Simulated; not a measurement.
# Si3Sn: one candidate of a structure search, part 2 of 4

Aim: relax a trial structure of Si3Sn and see where it ends.

DFT PBE, scalar-relativistic, plane waves, PAW. The steps go on from the part before.

## (3) Coarse relaxation

input.yaml

```yaml
crystal:
  lattice:
    - [2.04184281, -2.20848782, 0.0]
    - [2.04184281, 2.20848782, 0.0]
    - [0.0, 0.0, 8.16737124]
  atoms:
    - { symbol: Si, position: [0.0, 0.0, 0.75] }
    - { symbol: Si, position: [0.0, 0.0, 0.25] }
    - { symbol: Si, position: [0.5, 0.5, 0.5] }
    - { symbol: Sn, position: [0.5, 0.5, 0.0] }
basis:
  ecutwfc: 420
kpoints:
  mp_grid: { grid: [6, 6, 2] }
hamiltonian:
  xc: pbe
scf:
  occupations: { method: gaussian, width: 0.1 }
  lower_state_search: "off"
output:
  forces: true
  stress: true
  eigenvalues: true
relax:
  adjacent_minimum: "off"
  f_tol: 0.04
  max_steps: 70
  cell: { stress_tol: 0.4 }
```

Run with:

```
> dft run input.yaml --threads 1 --pin off --max-ram 2560MiB --backend cpu --events-out ev --progress --plain --runs-dir out
```

The log of the run:

```text
Warning: RAYON_NUM_THREADS=1 ignored (pool sized by the plan → 1); use --threads N
Engine: dft, x86_64-unknown-linux-gnu
[... 4 set-up lines as earlier in the session ...]
  parameter kappa = 0.804
  parameter beta = 0.06672455060314922
  exchange = pbe_x(kappa = kappa, mu = beta*pi^2/3)
  correlation = pbe_c(beta = beta)
Crystal: 4 atoms, lattice volume = 73.660 Å³
Basis set: ecut = 420 eV, 1419 PW (Γ), exchange–correlation on 48×48×120 points (8 copies of the dense FFT grid, shifted against one another)
Bands: 17, of which v1, the nominal top of the filled ones, is band 13 counted from 1 (12 counted from 0)
[... 2 set-up lines as earlier in the session ...]
k-points: 26 of 72
Non-local potential: Si, projectors of the file, l = 0: 2, l = 1: 2, l = 2: 2
Non-local potential: Sn, projectors of the file, l = 0: 2, l = 1: 2, l = 2: 2, l = 3: 2
PAW form: soft (Blöchl's): semilocal exchange-correlation on the pseudo side does not see the compensation charge
PAW one-centre angular grid: Si, 110 points (default); XC on 64 Gauss nodes
PAW one-centre angular grid: Sn, 590 points (default); XC on 64 Gauss nodes
Initial density: superposition of atomic densities (neutral atoms: chi_scale 0, normalization atom), corrected by the library's trained network
Initial wavefunctions: pseudopotential atomic-orbital guess
Functional: x = pbe(κ = 0.804, μ = 0.2195149727645171), c = pbe(β = 0.06672455060314922)
SCF iter   1: F=—  HF=-7928.714332 eV  |F-HF|=—  |Δ(HF+E_count)|=         —  Δρ=3.20e-3  dr2=3.62e-2  ethr=1.77e-3  ⟨swp⟩=6.5  Hψ=5557  notcnv=0  defer=1
automatic band count: the SCF goes on with 21 bands, as 17 were too few: the levels above may hold too much charge
preconditioner: auto → Kerker (q_TF=auto, 2.294 Å⁻¹)  [metal: Δε(μ)=0.007 eV  Ē_g=15.170 eV  σ=0.100 eV  W_gap=0.04  n_scr=16 (ndim 8)  ℏωp=22.1 eV  f_vac=0.000  D(μ)=3.71/eV (n_scr^D=32)]
SCF iter   2: F=—  HF=-7928.710747 eV  |F-HF|=—  |Δ(HF+E_count)|=   3.59e-3  Δρ=1.71e-3  dr2=9.10e-3  ethr=1.39e-4  ⟨swp⟩=1.0  Hψ=754  notcnv=0  defer=1
SCF iter   3: F=—  HF=-7928.709692 eV  |F-HF|=—  |Δ(HF+E_count)|=   1.05e-3  Δρ=3.10e-4  dr2=6.55e-5  ethr=3.50e-5  ⟨swp⟩=1.3  Hψ=504  notcnv=0  defer=1
SCF iter   4: F=—  HF=-7928.709664 eV  |F-HF|=—  |Δ(HF+E_count)|=   2.86e-5  Δρ=1.19e-4  dr2=1.41e-5  ethr=2.52e-7  ⟨swp⟩=2.1  Hψ=822  notcnv=0  defer=1
SCF iter   5: F=—  HF=-7928.709660 eV  |F-HF|=—  |Δ(HF+E_count)|=   3.71e-6  Δρ=3.91e-5  dr2=9.07e-7  ethr=5.44e-8  ⟨swp⟩=2.2  Hψ=752  notcnv=0  defer=1
SCF iter   6: F=-7928.709660 eV  HF=-7928.709660 eV  |F-HF|=8.35e-8  |Δ(HF+E_count)|=   1.81e-7  Δρ=1.23e-5  dr2=7.78e-8  ethr=3.85e-10  ⟨swp⟩=8.9  Hψ=2843  notcnv=0
SCF 1 converged in 6 iterations: F = -7928.709660 eV  dr2 = 7.78e-8
relax step   1: F+E_penalty+E_count = -7928.70965972 eV  Δ(F+E_penalty+E_count) = +0.000e0 eV  max|allowed force component| = 1.408e0 eV/Å  Δτ_max = 0.0000 Å  P = +0.813 GPa  Ω = 73.660 Å³  (6 SCF iters, dr2 threshold 1.00e-7 eV, accepted)
Crystal: 4 atoms, lattice volume = 74.286 Å³
Basis set: ecut = 420 eV, 1435 PW (Γ), exchange–correlation on 48×48×120 points (8 copies of the dense FFT grid, shifted against one another)
Bands: 21, of which v1, the nominal top of the filled ones, is band 13 counted from 1 (12 counted from 0)
Initial density: handed on by an earlier stage of this run
Initial wavefunctions: those handed on with the density
iter 1 solved again at ethr=1.23e-3 eV; its pass at ethr=3.10e-3 eV (dr2=3.19e-1 eV) is discarded
SCF iter   1: F=—  HF=-7929.345230 eV  |F-HF|=—  |Δ(HF+E_count)|=         —  Δρ=7.23e-3  dr2=3.19e-1  ethr=1.23e-3  ⟨swp⟩=1.1  Hψ=3566  notcnv=0
preconditioner: auto → none  [insulator: Δε(μ)=0.119 eV  Ē_g=15.129 eV  σ=0.100 eV  W_gap=0.60  n_scr=16 (ndim 8)  ℏωp=22.0 eV  f_vac=0.000  D(μ)=1.85/eV (n_scr^D=8)  ε∞_Penn≈3.1]
SCF iter   2: F=—  HF=-7929.323009 eV  |F-HF|=—  |Δ(HF+E_count)|=   2.22e-2  Δρ=5.06e-3  dr2=1.55e-1  ethr=1.23e-3  ⟨swp⟩=3.0  Hψ=874  notcnv=0
SCF iter   3: F=—  HF=-7929.306044 eV  |F-HF|=—  |Δ(HF+E_count)|=   1.70e-2  Δρ=2.17e-3  dr2=4.37e-3  ethr=5.94e-4  ⟨swp⟩=1.3  Hψ=747  notcnv=0  defer=3
SCF iter   4: F=—  HF=-7929.305896 eV  |F-HF|=—  |Δ(HF+E_count)|=   1.48e-4  Δρ=3.33e-4  dr2=3.87e-4  ethr=1.68e-5  ⟨swp⟩=1.6  Hψ=593  notcnv=0  defer=3
SCF iter   5: F=—  HF=-7929.305854 eV  |F-HF|=—  |Δ(HF+E_count)|=   4.14e-5  Δρ=1.14e-4  dr2=4.93e-5  ethr=1.49e-6  ⟨swp⟩=1.1  Hψ=488  notcnv=0  defer=3
SCF iter   6: F=—  HF=-7929.305851 eV  |F-HF|=—  |Δ(HF+E_count)|=   3.27e-6  Δρ=1.31e-5  dr2=4.47e-7  ethr=1.90e-7  ⟨swp⟩=1.7  Hψ=526  notcnv=0  defer=3
SCF iter   7: F=-7929.305851 eV  HF=-7929.305851 eV  |F-HF|=9.22e-8  |Δ(HF+E_count)|=   8.97e-8  Δρ=4.82e-6  dr2=1.01e-7  ethr=1.54e-9  ⟨swp⟩=8.6  Hψ=2469  notcnv=0
SCF 2 converged in 7 iterations: F = -7929.305851 eV  dr2 = 1.01e-7
relax step   2: F+E_penalty+E_count = -7929.30585107 eV  Δ(F+E_penalty+E_count) = -5.962e-1 eV  max|allowed force component| = 1.092e0 eV/Å  Δτ_max = 0.1993 Å  P = -2.134 GPa  Ω = 74.286 Å³  energy of the carried Pulay correction = -1.346e-4 eV  (7 SCF iters, dr2 threshold 4.00e-7 eV, accepted)
Crystal: 4 atoms, lattice volume = 71.094 Å³
Basis set: ecut = 420 eV, 1357 PW (Γ), exchange–correlation on 48×48×120 points (8 copies of the dense FFT grid, shifted against one another)
iter 1 solved again at ethr=1.79e-3 eV; its pass at ethr=3.10e-3 eV (dr2=4.65e-1 eV) is discarded
SCF iter   1: F=—  HF=-7929.709482 eV  |F-HF|=—  |Δ(HF+E_count)|=         —  Δρ=8.77e-3  dr2=4.68e-1  ethr=1.79e-3  ⟨swp⟩=1.2  Hψ=3583  notcnv=0
preconditioner: auto → Kerker (q_TF=auto, 2.307 Å⁻¹)  [metal: Δε(μ)=0.062 eV  Ē_g=15.377 eV  σ=0.100 eV  W_gap=0.34  n_scr=16 (ndim 8)  ℏωp=22.5 eV  f_vac=0.000  D(μ)=2.55/eV (n_scr^D=18)]
SCF iter   2: F=—  HF=-7929.666622 eV  |F-HF|=—  |Δ(HF+E_count)|=   4.29e-2  Δρ=4.88e-3  dr2=1.36e-1  ethr=1.79e-3  ⟨swp⟩=1.0  Hψ=546  notcnv=0
SCF iter   3: F=—  HF=-7929.649594 eV  |F-HF|=—  |Δ(HF+E_count)|=   1.70e-2  Δρ=9.77e-4  dr2=1.20e-3  ethr=5.21e-4  ⟨swp⟩=2.0  Hψ=678  notcnv=0  defer=1
SCF iter   4: F=—  HF=-7929.649744 eV  |F-HF|=—  |Δ(HF+E_count)|=   1.50e-4  Δρ=2.46e-4  dr2=9.20e-5  ethr=4.63e-6  ⟨swp⟩=1.8  Hψ=779  notcnv=0  defer=2
SCF iter   5: F=—  HF=-7929.649719 eV  |F-HF|=—  |Δ(HF+E_count)|=   2.48e-5  Δρ=5.15e-5  dr2=2.60e-6  ethr=3.54e-7  ⟨swp⟩=2.3  Hψ=823  notcnv=0  defer=2
SCF iter   6: F=-7929.649719 eV  HF=-7929.649719 eV  |F-HF|=6.06e-8  |Δ(HF+E_count)|=   5.37e-7  Δρ=1.28e-5  dr2=1.20e-7  ethr=1.54e-9  ⟨swp⟩=8.3  Hψ=2889  notcnv=0
SCF 3 converged in 6 iterations: F = -7929.649719 eV  dr2 = 1.20e-7
relax step   3: F+E_penalty+E_count = -7929.64971857 eV  Δ(F+E_penalty+E_count) = -3.439e-1 eV  max|allowed force component| = 6.000e-1 eV/Å  Δτ_max = 0.1950 Å  P = +1.751 GPa  Ω = 71.094 Å³  energy of the carried Pulay correction = +5.639e-4 eV  (6 SCF iters, dr2 threshold 4.00e-7 eV, accepted)
Crystal: 4 atoms, lattice volume = 71.745 Å³
Basis set: ecut = 420 eV, 1373 PW (Γ), exchange–correlation on 48×48×120 points (8 copies of the dense FFT grid, shifted against one another)
iter 1 solved again at ethr=3.27e-4 eV; its pass at ethr=3.10e-3 eV (dr2=8.50e-2 eV) is discarded
SCF iter   1: F=—  HF=-7929.754903 eV  |F-HF|=—  |Δ(HF+E_count)|=         —  Δρ=6.59e-3  dr2=9.82e-2  ethr=3.27e-4  ⟨swp⟩=1.3  Hψ=3629  notcnv=0
eigensolver tolerance schedule calibrated: the retry pair's looser diagonalisation under-reported the residual by θ = 0.13 (0.14/decade); ethr = c·dr2/N_el runs at the constant in force after the calibration composes with the one it found (an armed cap, an earlier calibration), c = 5.3e-2
preconditioner: auto → none  [insulator: Δε(μ)=0.159 eV  Ē_g=15.516 eV  σ=0.100 eV  W_gap=0.68  n_scr=16 (ndim 8)  ℏωp=22.4 eV  f_vac=0.000  D(μ)=1.96/eV (n_scr^D=8)  ε∞_Penn≈3.1]
SCF iter   2: F=—  HF=-7929.737043 eV  |F-HF|=—  |Δ(HF+E_count)|=   1.79e-2  Δρ=2.78e-3  dr2=5.40e-3  ethr=1.99e-4  ⟨swp⟩=2.2  Hψ=869  notcnv=0
SCF iter   3: F=—  HF=-7929.736068 eV  |F-HF|=—  |Δ(HF+E_count)|=   9.75e-4  Δρ=1.16e-3  dr2=9.67e-4  ethr=1.10e-5  ⟨swp⟩=2.3  Hψ=722  notcnv=0
SCF iter   4: F=—  HF=-7929.735978 eV  |F-HF|=—  |Δ(HF+E_count)|=   9.00e-5  Δρ=1.94e-4  dr2=2.87e-5  ethr=1.96e-6  ⟨swp⟩=2.4  Hψ=729  notcnv=0
SCF iter   5: F=—  HF=-7929.735965 eV  |F-HF|=—  |Δ(HF+E_count)|=   1.34e-5  Δρ=3.64e-5  dr2=6.34e-7  ethr=5.82e-8  ⟨swp⟩=2.2  Hψ=832  notcnv=0
SCF iter   6: F=-7929.735965 eV  HF=-7929.735965 eV  |F-HF|=3.46e-9  |Δ(HF+E_count)|=   1.37e-7  Δρ=9.70e-6  dr2=4.38e-8  ethr=8.12e-10  ⟨swp⟩=6.5  Hψ=2411  notcnv=0
SCF 4 converged in 6 iterations: F = -7929.735965 eV  dr2 = 4.38e-8
relax step   4: F+E_penalty+E_count = -7929.73596472 eV  Δ(F+E_penalty+E_count) = -8.625e-2 eV  max|allowed force component| = 5.348e-1 eV/Å  Δτ_max = 0.1950 Å  P = +3.478 GPa  Ω = 71.745 Å³  energy of the carried Pulay correction = +4.188e-4 eV  (6 SCF iters, dr2 threshold 4.00e-7 eV, accepted)
Crystal: 4 atoms, lattice volume = 74.162 Å³
Basis set: ecut = 420 eV, 1431 PW (Γ), exchange–correlation on 48×48×120 points (8 copies of the dense FFT grid, shifted against one another)
iter 1 solved again at ethr=1.26e-5 eV; its pass at ethr=3.10e-3 eV (dr2=3.29e-3 eV) is discarded
SCF iter   1: F=—  HF=-7929.786279 eV  |F-HF|=—  |Δ(HF+E_count)|=         —  Δρ=1.78e-3  dr2=3.33e-3  ethr=1.26e-5  ⟨swp⟩=2.1  Hψ=3562  notcnv=0
preconditioner: auto → Kerker (q_TF=auto, 2.291 Å⁻¹)  [metal: Δε(μ)=0.078 eV  Ē_g=15.376 eV  σ=0.100 eV  W_gap=0.37  n_scr=16 (ndim 8)  ℏωp=22.0 eV  f_vac=0.000  D(μ)=2.23/eV (n_scr^D=16)]
SCF iter   2: F=—  HF=-7929.785537 eV  |F-HF|=—  |Δ(HF+E_count)|=   7.41e-4  Δρ=1.13e-3  dr2=1.38e-3  ethr=1.26e-5  ⟨swp⟩=1.0  Hψ=546  notcnv=0
SCF iter   3: F=—  HF=-7929.785126 eV  |F-HF|=—  |Δ(HF+E_count)|=   4.11e-4  Δρ=1.05e-4  dr2=8.83e-6  ethr=5.29e-6  ⟨swp⟩=2.4  Hψ=727  notcnv=0
SCF iter   4: F=—  HF=-7929.785124 eV  |F-HF|=—  |Δ(HF+E_count)|=   2.17e-6  Δρ=2.64e-5  dr2=8.38e-7  ethr=3.40e-8  ⟨swp⟩=2.1  Hψ=721  notcnv=0
SCF iter   5: F=-7929.785124 eV  HF=-7929.785124 eV  |F-HF|=1.45e-9  |Δ(HF+E_count)|=   2.87e-8  Δρ=4.48e-6  dr2=1.28e-8  ethr=1.54e-9  ⟨swp⟩=6.3  Hψ=2429  notcnv=0
SCF 5 converged in 5 iterations: F = -7929.785124 eV  dr2 = 1.28e-8
relax step   5: F+E_penalty+E_count = -7929.78512411 eV  Δ(F+E_penalty+E_count) = -4.916e-2 eV  max|allowed force component| = 2.868e-1 eV/Å  Δτ_max = 0.0549 Å  P = +0.114 GPa  Ω = 74.162 Å³  energy of the carried Pulay correction = -1.082e-4 eV  (5 SCF iters, dr2 threshold 4.00e-7 eV, accepted)
Crystal: 4 atoms, lattice volume = 75.474 Å³
Basis set: ecut = 420 eV, 1463 PW (Γ), exchange–correlation on 48×48×120 points (8 copies of the dense FFT grid, shifted against one another)
iter 1 solved again at ethr=4.41e-5 eV; its pass at ethr=3.10e-3 eV (dr2=1.15e-2 eV) is discarded
SCF iter   1: F=—  HF=-7929.800397 eV  |F-HF|=—  |Δ(HF+E_count)|=         —  Δρ=2.08e-3  dr2=1.15e-2  ethr=4.41e-5  ⟨swp⟩=1.1  Hψ=3369  notcnv=0
preconditioner: auto → Kerker (q_TF=auto, 2.284 Å⁻¹)  [metal: Δε(μ)=0.076 eV  Ē_g=15.290 eV  σ=0.100 eV  W_gap=0.38  n_scr=16 (ndim 8)  ℏωp=21.8 eV  f_vac=0.000  D(μ)=1.23/eV (n_scr^D=4)]
SCF iter   2: F=—  HF=-7929.799083 eV  |F-HF|=—  |Δ(HF+E_count)|=   1.31e-3  Δρ=1.33e-3  dr2=5.35e-3  ethr=4.41e-5  ⟨swp⟩=1.0  Hψ=546  notcnv=0
SCF iter   3: F=—  HF=-7929.797997 eV  |F-HF|=—  |Δ(HF+E_count)|=   1.09e-3  Δρ=1.82e-4  dr2=7.26e-5  ethr=2.06e-5  ⟨swp⟩=1.6  Hψ=579  notcnv=0
SCF iter   4: F=—  HF=-7929.797987 eV  |F-HF|=—  |Δ(HF+E_count)|=   1.00e-5  Δρ=7.02e-5  dr2=6.71e-6  ethr=2.79e-7  ⟨swp⟩=2.7  Hψ=734  notcnv=0
SCF iter   5: F=-7929.797986 eV  HF=-7929.797986 eV  |F-HF|=1.48e-7  |Δ(HF+E_count)|=   1.44e-6  Δρ=1.18e-5  dr2=2.48e-7  ethr=1.54e-9  ⟨swp⟩=5.0  Hψ=2748  notcnv=0
SCF 6 converged in 5 iterations: F = -7929.797986 eV  dr2 = 2.48e-7
relax step   6: F+E_penalty+E_count = -7929.79798561 eV  Δ(F+E_penalty+E_count) = -1.286e-2 eV  max|allowed force component| = 8.013e-2 eV/Å  Δτ_max = 0.0372 Å  P = -0.379 GPa  Ω = 75.474 Å³  energy of the carried Pulay correction = -3.870e-4 eV  (5 SCF iters, dr2 threshold 4.00e-7 eV, accepted)
Crystal: 4 atoms, lattice volume = 74.920 Å³
Basis set: ecut = 420 eV, 1447 PW (Γ), exchange–correlation on 48×48×120 points (8 copies of the dense FFT grid, shifted against one another)
iter 1 solved again at ethr=3.67e-6 eV; its pass at ethr=3.10e-3 eV (dr2=9.55e-4 eV) is discarded
SCF iter   1: F=—  HF=-7929.799478 eV  |F-HF|=—  |Δ(HF+E_count)|=         —  Δρ=5.31e-4  dr2=9.94e-4  ethr=3.67e-6  ⟨swp⟩=2.1  Hψ=3259  notcnv=0
preconditioner: auto → none  [insulator: Δε(μ)=0.105 eV  Ē_g=15.285 eV  σ=0.100 eV  W_gap=0.51  n_scr=16 (ndim 8)  ℏωp=21.9 eV  f_vac=0.000  D(μ)=1.46/eV (n_scr^D=4)  ε∞_Penn≈3.0]
SCF iter   2: F=—  HF=-7929.799310 eV  |F-HF|=—  |Δ(HF+E_count)|=   1.68e-4  Δρ=1.90e-4  dr2=9.67e-5  ethr=3.67e-6  ⟨swp⟩=1.8  Hψ=600  notcnv=0
SCF iter   3: F=—  HF=-7929.799285 eV  |F-HF|=—  |Δ(HF+E_count)|=   2.46e-5  Δρ=9.88e-5  dr2=6.68e-6  ethr=3.72e-7  ⟨swp⟩=1.8  Hψ=611  notcnv=0
iter 4 did not close the SCF: its close was put off for the readings that it lacked (scf_convergence_deferred on its scf_iter line)
SCF iter   4: F=-7929.799284 eV  HF=-7929.799284 eV  |F-HF|=4.90e-8  |Δ(HF+E_count)|=   1.26e-6  Δρ=1.73e-5  dr2=2.16e-7  ethr=2.57e-8  ⟨swp⟩=2.2  Hψ=698  notcnv=0
iter 5 did not close the SCF: its close was put off for the readings that it lacked (scf_convergence_deferred on its scf_iter line)
SCF iter   5: F=-7929.799284 eV  HF=-7929.799284 eV  |F-HF|=2.46e-9  |Δ(HF+E_count)|=   1.31e-8  Δρ=4.24e-6  dr2=7.74e-9  ethr=8.30e-10  ⟨swp⟩=2.4  Hψ=863  notcnv=0
SCF iter   6: F=-7929.799284 eV  HF=-7929.799284 eV  |F-HF|=4.55e-11  |Δ(HF+E_count)|=   3.09e-9  Δρ=4.38e-7  dr2=1.34e-10  ethr=2.98e-11  ⟨swp⟩=1.1  Hψ=1539  notcnv=0
SCF 7 converged in 6 iterations: F = -7929.799284 eV  dr2 = 1.34e-10
relax step   7: F+E_penalty+E_count = -7929.79928373 eV  Δ(F+E_penalty+E_count) = -1.298e-3 eV  max|allowed force component| = 7.804e-3 eV/Å  Δτ_max = 0.0106 Å  P = -0.038 GPa  Ω = 74.920 Å³  energy of the carried Pulay correction = -2.698e-4 eV  (6 SCF iters, dr2 threshold 4.00e-7 eV, accepted)
Basis set: ecut = 420 eV, 1447 PW (Γ), exchange–correlation on 48×48×108 points (8 copies of the dense FFT grid, shifted against one another)
Initial wavefunctions: pseudopotential atomic-orbital guess (no wavefunctions were taken with the density)
iter 1 solved again at ethr=6.39e-7 eV; its pass at ethr=3.10e-3 eV (dr2=1.66e-4 eV) is discarded
SCF iter   1: F=—  HF=-7929.799627 eV  |F-HF|=—  |Δ(HF+E_count)|=         —  Δρ=3.70e-5  dr2=1.18e-7  ethr=6.39e-7  ⟨swp⟩=2.8  Hψ=4301  notcnv=0
eigensolver tolerance schedule: the retry pair's looser diagonalisation over-reported the residual by 1410.72 of it (diagonalisation noise at 0.41 of the residual, at the tolerance the schedule requests for it); recorded, not acted on — ethr = c·dr2/N_el stays at c = 1.0e-1
preconditioner: auto → none  [insulator: Δε(μ)=0.105 eV  Ē_g=15.293 eV  σ=0.100 eV  W_gap=0.51  n_scr=16 (ndim 8)  ℏωp=21.9 eV  f_vac=0.000  D(μ)=1.44/eV (n_scr^D=4)  ε∞_Penn≈3.0]
SCF iter   2: F=—  HF=-7929.799633 eV  |F-HF|=—  |Δ(HF+E_count)|=   5.93e-6  Δρ=1.84e-5  dr2=2.83e-8  ethr=4.52e-10  ⟨swp⟩=2.7  Hψ=926  notcnv=0
iter 3 did not close the SCF: its close was put off for the readings that it lacked (scf_convergence_deferred on its scf_iter line)
SCF iter   3: F=-7929.799633 eV  HF=-7929.799633 eV  |F-HF|=7.09e-9  |Δ(HF+E_count)|=   2.54e-7  Δρ=3.35e-6  dr2=1.50e-9  ethr=1.09e-10  ⟨swp⟩=2.0  Hψ=851  notcnv=0
iter 4 did not close the SCF: its close was put off for the readings that it lacked (scf_convergence_deferred on its scf_iter line)
SCF iter   4: F=-7929.799633 eV  HF=-7929.799633 eV  |F-HF|=3.27e-11  |Δ(HF+E_count)|=   7.74e-9  Δρ=3.72e-7  dr2=5.87e-11  ethr=5.79e-12  ⟨swp⟩=2.0  Hψ=883  notcnv=0
iter 5 did not close the SCF: its close was put off for the readings that it lacked (scf_convergence_deferred on its scf_iter line)
SCF iter   5: F=-7929.799633 eV  HF=-7929.799633 eV  |F-HF|=4.55e-12  |Δ(HF+E_count)|=  4.64e-11  Δρ=1.17e-7  dr2=1.62e-11  ethr=1.00e-12  ⟨swp⟩=1.1  Hψ=549  notcnv=0
SCF iter   6: F=-7929.799633 eV  HF=-7929.799633 eV  |F-HF|=0.00e0  |Δ(HF+E_count)|=  9.09e-13  Δρ=3.26e-8  dr2=1.53e-12  ethr=1.00e-12  ⟨swp⟩=2.0  Hψ=1358  notcnv=0
SCF 8 converged in 6 iterations: F = -7929.799633 eV  dr2 = 1.53e-12
relax step   8: F+E_penalty+E_count = -7929.79963312 eV  Δ(F+E_penalty+E_count) = -3.494e-4 eV  max|allowed force component| = 7.719e-3 eV/Å  Δτ_max = 0.0000 Å  P = -0.040 GPa  Ω = 74.920 Å³  stress off target by 3.63e-1 GPa  SCF on the basis re-selected at this cell (its energy is not comparable with the rows above)  (6 SCF iters)
basis re-selected at this cell: Δ(F+E_penalty+E_count) = -3.494e-4 eV, ΔP = -0.002 GPa vs the last step (what re-selecting the basis moved, of the pressure what is left beyond the Pulay correction that the steps carried, after the strain that the cell walked since its last selection, with what the two solves' SCF thresholds leave and, on support functions, any second-order correction that the steps lacked; it is no measure of the basis error at this ecutwfc). The dense FFT grid was sized anew with the basis: this SCF ran on 24×24×54 points, the steps before it on 24×24×60, so part of this shift can come from that change (see relax.cell in the input reference). This SCF's stress stands 3.63e-1 GPa from its target on what of the cell is left free (relax.cell.stress_tol is 4.00e-1 GPa) and its largest allowed force component is 7.72e-3 eV/Å (relax.f_tol is 4.00e-2 eV/Å): within both
SCF converged after 6 iterations
Free energy (F): -7929.799633 eV
Harris-Foulkes:  -7929.799633 eV  (|F-HF|=0.00e0)
Internal energy: -7929.792430 eV  (E = F + TS)
E sigma→0 (E₀):  -7929.796032 eV
Entropy (-TS):   -0.007203 eV (-1.801 meV/atom)
Fermi energy:    9.953420 eV
--- Per-component energies (eV) ---
  E_band       = -41.106688
  E_kinetic    = 305.760055
  E_local      = -1244.635371  (includes V_loc(G=0)·N_el)
  E_nonlocal   = 44.280846
  E_hartree    = 725.111878
  E_xc         = -549.459587
  E_vxc        = -237.793699  (∫ρ·V_xc dr)
  E_paw        = -5671.490825  (= ΣΔE_a)
  E_vpaw       = -358.942321  (= ΣTr[D̂ρ^β])
  E_aug_tail   = 0.000022  (compensation charges beyond the density's cutoff)
  E_ewald      = -1539.359449
  E_smearing   = -0.007203  (= −TS)
  E_closure    = 0.000000  (closes the sum)
  Σ components = -7929.799633   (vs F -7929.799633, Δ=0.00e0)
--- Forces (eV/Å), atoms counted from 1 ---
  atom   1  Si     0.00000000    -0.00000000    -0.00771856
  atom   2  Si    -0.00000000     0.00000000     0.00771856
  atom   3  Si     0.00000000     0.00000000     0.00000000
  atom   4  Sn     0.00000000    -0.00000000     0.00000000
  max |Σ_I F_I| component: 3.70e-31 eV/Å
--- Stress (GPa, compression-positive) ---
       -0.267385      -0.000000       0.000000
       -0.000000       0.362821      -0.000000
        0.000000      -0.000000      -0.216516
  P = ⅓ Tr σ = -0.0404 GPa (-0.404 kbar)
--- Band table (eV; the first three rows and the last of 26) ---
  k-point 0: bands = ["-11.8038", "-11.7060", "-11.5455", "-11.5336", "-11.4550", "-3.6755", "-0.2081", "-0.0855", "6.7469", "6.9465", "9.3805", "10.6871", "12.4774", "12.9507", "13.0015", "13.9617", "14.7341", "14.9194", "15.5382", "16.3762", "17.2324"]
  k-point 1: bands = ["-11.8038", "-11.7059", "-11.5455", "-11.5336", "-11.4550", "-3.6078", "-1.2498", "1.8987", "3.6290", "9.4067", "10.7201", "10.9907", "12.0318", "12.6099", "12.7356", "13.0141", "13.5645", "16.1618", "16.1659", "16.8009", "16.8118"]
  k-point 2: bands = ["-11.7632", "-11.6686", "-11.5701", "-11.5365", "-11.4767", "-3.2497", "0.2392", "0.3368", "6.4319", "7.3209", "7.3863", "10.1828", "10.3790", "11.7301", "13.2092", "13.7455", "15.4028", "15.5799", "16.6512", "16.8967", "17.2681"]
  k-point 25: bands = ["-11.6720", "-11.6462", "-11.6322", "-11.5279", "-11.3371", "2.5506", "3.6951", "4.4808", "4.9832", "5.2970", "6.2688", "6.8820", "7.3202", "9.0609", "9.2422", "9.5106", "10.1405", "11.4993", "12.3587", "12.5081", "12.5381"]
--- Relaxed structure (7 steps of the walk, 7 accepted, 1 SCFs on fresh bases) ---
  F+E_penalty+E_count = -7929.79963312 eV   max|allowed force component| = 7.719e-3 eV/Å   (the final SCF, on the basis selected at the relaxed cell)
  cell:  # Å, volume = 74.9200 Å³
    - [2.0671524382687525, -2.295800633925639, -1.0696135953374716e-32]
    - [2.0671524382687525, 2.295800633925639, -1.4069919959999195e-32]
    - [-4.953211182674783e-32, -6.238419387270322e-33, 7.893341062072148]
  atoms:
    - { symbol: Si, position: [8.975277324901453e-35, -8.929221111560544e-35, 0.6813124945732972] }
    - { symbol: Si, position: [8.157722749090828e-35, -8.111666535749988e-35, 0.31868750542670254] }
    - { symbol: Si, position: [0.49999999999999994, 0.49999999999999994, 0.49999999999999994] }
    - { symbol: Sn, position: [0.49999999999999994, 0.49999999999999994, 8.495871805023067e-19] }
```

It took 43 s on 1 thread of Intel Xeon at 2.50GHz (Skylake/Cascade Lake), shared host; peak memory 0.39 GiB.

Step by step:

```csv
step,E - E(step 1) (eV/cell),largest force component (eV/Å),pressure (GPa),volume (Å³)
1,0.0000,1.4076,0.81,73.66
2,-0.5962,1.0916,-2.13,74.29
3,-0.9401,0.6000,1.75,71.09
4,-1.0263,0.5348,3.48,71.75
5,-1.0755,0.2868,0.11,74.16
6,-1.0883,0.0801,-0.38,75.47
7,-1.0896,0.0078,-0.04,74.92
8,-1.0900,0.0077,-0.04,74.92
```

Step 1 is the start. Step 8 repeats the geometry before it on a plane-wave basis chosen anew for that cell, so its energy need not be comparable with the rows above.

Lengths and angles in the start's conventional setting:

|  | before | after | change |
| --- | --- | --- | --- |
| a (Å) | 4.084 | 4.134 | +1.2 % |
| b (Å) | 4.417 | 4.592 | +4.0 % |
| c (Å) | 8.167 | 7.893 | -3.4 % |
| volume (Å³/atom) | 18.41 | 18.73 | +1.7 % |
| shortest distance (Å) | 2.888 | 2.514 | -12.9 % |
| space group (0.01 Å) | Cmmm | Cmmm | same |

The run keeps the 8 symmetry operations of the start, so it could not have lowered the symmetry.

(Continued in part 3 of 4.)
